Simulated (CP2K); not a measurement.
# BNH3OF (SMILES NB(O)F) at revPBE-D3(BJ)/TZV2P-MOLOPT-PBE-GTH (core potential)

Aim: the energy change on altering one bond length of BNH3OF at revPBE-D3(BJ)/TZV2P-MOLOPT-PBE-GTH (core potential), from 2 runs. 

The calculation is run with CP2K 2026.2.

**1. Starting point**

BNH3OF: 7 atoms, total charge 0, spin state singlet. SMILES: `NB(O)F`. The coordinates come from a PBE0-D4/def2-TZVP relaxation. This is one conformer, not always the lowest.

Bond lengths: N1–B2 1.406 Å, B2–O3 1.363 Å, B2–F4 1.337 Å, N1–H5 1.004 Å, N1–H6 1.003 Å, O3–H7 0.957 Å. Angles: N1–B2–O3 125.7°, N1–B2–F4 118.3°, O3–B2–F4 116.0°, B2–N1–H5 121.1°, B2–N1–H6 124.7°, B2–O3–H7 114.6°, H5–N1–H6 114.2°.

**2. A single-point energy at revPBE-D3(BJ)/TZV2P-MOLOPT-PBE-GTH (core potential)**

molecule.xyz

```xyz
7

N     -0.531800     0.753400    -0.032100
B      0.039300    -0.505700    -0.288800
O      1.106300    -1.044300     0.367000
F     -0.494800    -1.258200    -1.256300
H     -1.320400     1.081700    -0.559700
H     -0.210100     1.394300     0.668500
H      1.472700    -0.489200     1.055700
```

qs.inp

```
&global
  project_name qs
  run_type ENERGY
  print_level MEDIUM
&end global
&force_eval
  method Quickstep
  &dft
    basis_set_file_name BASIS_MOLOPT_UZH
    potential_file_name POTENTIAL_UZH
    ! Quickstep
    &qs
      method GPW
      eps_default 1.0E-10
    &end qs
    &mgrid
      cutoff 400
      rel_cutoff 50
      ngrids 4
    &end mgrid
    ! isolated system
    &poisson
      periodic NONE
      poisson_solver MULTIPOLE
    &end poisson
    ! SCF settings
    &scf
      scf_guess ATOMIC
      eps_scf 1.0E-06
      max_scf 100
      added_mos 10
      &diagonalization
        algorithm STANDARD
      &end diagonalization
      &mixing
        method BROYDEN_MIXING
        alpha 0.3
        nbuffer 8
      &end mixing
    &end scf
    ! functional
    &xc
      &xc_functional
        &pbe
          parametrization REVPBE
        &end pbe
      &end xc_functional
      &vdw_potential
        potential_type PAIR_POTENTIAL
        &pair_potential
          type DFTD3(BJ)
          parameter_file_name dftd3.dat
          reference_functional revPBE
          r_cutoff 15
        &end pair_potential
      &end vdw_potential
    &end xc
    &print
      &moments
        periodic F
        reference COM
        max_moment 1
      &end moments
      &mo ON
        energies T
        occupation_numbers T
        ndigits 6
        &each
          qs_scf 0
        &end each
        add_last NUMERIC
      &end mo
      &hirshfeld OFF
      &end hirshfeld
    &end print
  &end dft
  &subsys
    ! vacuum box
    &cell
      abc 9.8 9.7 9.3
      periodic NONE
    &end cell
    &topology
      coord_file_name molecule.xyz
      coord_file_format XYZ
      &center_coordinates
      &end center_coordinates
    &end topology
    &kind N
      basis_set TZV2P-MOLOPT-PBE-GTH-q5
      potential GTH-PBE-q5
    &end kind
    &kind B
      basis_set TZV2P-MOLOPT-PBE-GTH-q3
      potential GTH-PBE-q3
    &end kind
    &kind O
      basis_set TZV2P-MOLOPT-PBE-GTH-q6
      potential GTH-PBE-q6
    &end kind
    &kind F
      basis_set TZV2P-MOLOPT-PBE-GTH-q7
      potential GTH-PBE-q7
    &end kind
    &kind H
      basis_set TZV2P-MOLOPT-PBE-GTH-q1
      potential GTH-PBE-q1
    &end kind
  &end subsys
&end force_eval
```

Command:

```sh
$ OMP_NUM_THREADS=1 cp2k.psmp -i qs.inp > qs.out 2>&1
```

Log:

```text
CP2K| version string:                                       CP2K version 2026.2
[...]
 GLOBAL| Method name                                                        CP2K
[...]
 GLOBAL| Run type                                                         ENERGY
[...]
 DFT| Spin restricted Kohn-Sham (RKS) calculation                            RKS
 DFT| Multiplicity                                                             1
[...]
 DFT| Charge                                                                   0
[...]
 FUNCTIONAL| PBE:
[...]
 QS| Method:                                                                 GPW
[...]
 QS| Density cutoff [a.u.]:                                                200.0
[...]
 QS| Relative density cutoff [a.u.]:                                        25.0
[...]
                             - Atoms:                                          7
[...]
                             - Spherical basis functions:                    158
[...]
 Number of electrons:                                                         24
[...]
     1 NoMix/Diag. 0.30E+00    1.0     1.41303180       -54.7164133586 -5.47E+01
[...]
    21 Broy./Diag. 0.30E+00    1.3     0.00000098       -55.0457534334 -2.24E-07
  *** SCF run converged in    21 steps ***
[...]
  Overlap energy of the core charge distribution:               0.00000261980453
  Self energy of the core charge distribution:               -141.01577013750713
  Core Hamiltonian energy:                                     41.24834240363604
  Hartree energy:                                              57.76786969406157
  Exchange-correlation energy:                                -13.03772181802439
  Dispersion energy:                                           -0.00847619539897
  Total energy:                                               -55.04575343342837
[...]
                     Mulliken Population Analysis
 #  Atom  Element  Kind  Atomic population                           Net charge
       1     N        1          5.209012                             -0.209012
       2     B        2          2.160755                              0.839245
       3     O        3          6.336839                             -0.336839
       4     F        4          7.307973                             -0.307973
       5     H        5          1.016094                             -0.016094
       6     H        5          1.023606                             -0.023606
       7     H        5          0.945720                              0.054280
 # Total charge                             24.000000                 -0.000000
[...]
  Dipole moment [Debye]
    X= -0.3043607E-01 Y=  0.2953068E+01 Z=  0.1825013E+01  Total=      3.4716288
 ENERGY| Total FORCE_EVAL ( QS ) energy [hartree]            -55.045753433428374
[...]
```

Run time: 28 s. Hardware: 1 thread of Arm Neoverse V1, shared host; peak memory 1.3 GiB.

**3. The distorted shape**

run.inp

```
&GLOBAL
  PROJECT run
  RUN_TYPE ENERGY
  PRINT_LEVEL MEDIUM
&END GLOBAL

&FORCE_EVAL
  METHOD Quickstep
  &DFT
    BASIS_SET_FILE_NAME BASIS_MOLOPT_UZH
    POTENTIAL_FILE_NAME POTENTIAL_UZH
    CHARGE 0
    MULTIPLICITY 1
    ! Quickstep
    &QS
      METHOD GPW
      EPS_DEFAULT 1.0E-10
    &END QS
    ! real-space grids
    &MGRID
      CUTOFF 400
      REL_CUTOFF 50
      NGRIDS 4
    &END MGRID
    &POISSON
      PERIODIC NONE
      POISSON_SOLVER MULTIPOLE
    &END POISSON
    &SCF
      SCF_GUESS ATOMIC
      EPS_SCF 1.0E-06
      MAX_SCF 80
      ADDED_MOS 10
      &DIAGONALIZATION
        ALGORITHM STANDARD
      &END DIAGONALIZATION
      &MIXING
        METHOD PULAY_MIXING
        ALPHA 0.4
        NBUFFER 4
      &END MIXING
    &END SCF
    ! functional
    &XC
      &XC_FUNCTIONAL
        &PBE
          PARAMETRIZATION REVPBE
        &END PBE
      &END XC_FUNCTIONAL
      &VDW_POTENTIAL
        POTENTIAL_TYPE PAIR_POTENTIAL
        &PAIR_POTENTIAL
          TYPE DFTD3(BJ)
          PARAMETER_FILE_NAME dftd3.dat
          REFERENCE_FUNCTIONAL revPBE
          R_CUTOFF 15
        &END PAIR_POTENTIAL
      &END VDW_POTENTIAL
    &END XC
    &PRINT
      &MOMENTS
        PERIODIC F
        REFERENCE COM
        MAX_MOMENT 1
      &END MOMENTS
      &MO ON
        ENERGIES T
        OCCUPATION_NUMBERS T
        NDIGITS 6
        &EACH
          QS_SCF 0
        &END EACH
        ADD_LAST NUMERIC
      &END MO
      &HIRSHFELD OFF
      &END HIRSHFELD
    &END PRINT
  &END DFT
  ! atoms, cell and kinds
  &SUBSYS
    ! vacuum box
    &CELL
      ABC [angstrom] 10.2 10.7 9.3
      PERIODIC NONE
    &END CELL
    &COORD
      N     -0.988700     1.760725     0.173269
      B      0.039300    -0.505700    -0.288800
      O      1.106300    -1.044300     0.367000
      F     -0.494800    -1.258200    -1.256300
      H     -1.777300     2.089025    -0.354331
      H     -0.667000     2.401625     0.873869
      H      1.472700    -0.489200     1.055700
    &END COORD
    &TOPOLOGY
      &CENTER_COORDINATES
      &END CENTER_COORDINATES
    &END TOPOLOGY
    &KIND N
      BASIS_SET TZV2P-MOLOPT-PBE-GTH-q5
      POTENTIAL GTH-PBE-q5
    &END KIND
    &KIND B
      BASIS_SET TZV2P-MOLOPT-PBE-GTH-q3
      POTENTIAL GTH-PBE-q3
    &END KIND
    &KIND O
      BASIS_SET TZV2P-MOLOPT-PBE-GTH-q6
      POTENTIAL GTH-PBE-q6
    &END KIND
    &KIND F
      BASIS_SET TZV2P-MOLOPT-PBE-GTH-q7
      POTENTIAL GTH-PBE-q7
    &END KIND
    &KIND H
      BASIS_SET TZV2P-MOLOPT-PBE-GTH-q1
      POTENTIAL GTH-PBE-q1
    &END KIND
  &END SUBSYS
&END FORCE_EVAL
```

Command:

```sh
$ OMP_NUM_THREADS=1 cp2k.psmp -i run.inp > run.out 2>&1
```

Log, cut to the lines that bear on the results:

```text
CP2K| version string:                                       CP2K version 2026.2
[...]
 GLOBAL| Method name                                                        CP2K
[...]
 GLOBAL| Run type                                                         ENERGY
[...]
 DFT| Spin restricted Kohn-Sham (RKS) calculation                            RKS
 DFT| Multiplicity                                                             1
[...]
 DFT| Charge                                                                   0
[...]
 FUNCTIONAL| PBE:
[...]
 QS| Method:                                                                 GPW
[...]
 QS| Density cutoff [a.u.]:                                                200.0
[...]
 QS| Relative density cutoff [a.u.]:                                        25.0
[...]
                             - Atoms:                                          7
[...]
                             - Spherical basis functions:                    158
[...]
 Number of electrons:                                                         24
[...]
     1 NoMix/Diag. 0.40E+00    1.3     1.44595586       -54.5080920641 -5.45E+01
[...]
    27 Pulay/Diag. 0.40E+00    1.5     0.00000048       -54.8639422196 -7.01E-06
  *** SCF run converged in    27 steps ***
[...]
  Overlap energy of the core charge distribution:               0.00000175122369
  Self energy of the core charge distribution:               -141.01577013750713
  Core Hamiltonian energy:                                     40.58446143152338
  Hartree energy:                                              58.36226346165532
  Exchange-correlation energy:                                -12.78755836418668
  Dispersion energy:                                           -0.00734036231875
  Total energy:                                               -54.86394221961017
[...]
                     Mulliken Population Analysis
 #  Atom  Element  Kind  Atomic population                           Net charge
       1     N        1          5.374632                             -0.374632
       2     B        2          2.170635                              0.829365
       3     O        3          6.288360                             -0.288360
[...]
  Dipole moment [Debye]
    X=  0.1722502E+01 Y= -0.5434168E+00 Z=  0.1265393E+01  Total=      2.2053420
 ENERGY| Total FORCE_EVAL ( QS ) energy [hartree]            -54.863942219610173
[...]
```

It took 41 s on 1 thread of Arm Neoverse V1, shared host; peak memory 1.2 GiB.

**4. Summary of results**

At revPBE-D3(BJ)/TZV2P-MOLOPT-PBE-GTH (core potential):

```
                                                         quantity          value
                                        first shape: total energy   -55.04575 Eh
                                       first shape: dipole moment         3.47 D
                                         first shape: HOMO energy       -6.58 eV
                                         first shape: LUMO energy        0.03 eV
                                       first shape: HOMO–LUMO gap        6.60 eV
                                   first shape: dispersion energy  -22.25 kJ/mol
                                    distorted shape: total energy   -54.86394 Eh
                                   distorted shape: dipole moment         2.21 D
                                     distorted shape: HOMO energy       -4.36 eV
                                     distorted shape: LUMO energy       -3.49 eV
                                   distorted shape: HOMO–LUMO gap        0.87 eV
                               distorted shape: dispersion energy  -19.27 kJ/mol
energy change with the N1–B2 bond stretched from 1.406 to 2.531 Å       4.947 eV
```

In words: With the N1–B2 bond stretched from 1.406 to 2.531 Å the energy rises by 4.95 eV (477 kJ/mol). The first shape isn't relaxed at this level, so the change isn't measured from a minimum. A restricted reference can't describe the breaking bond well at this length.
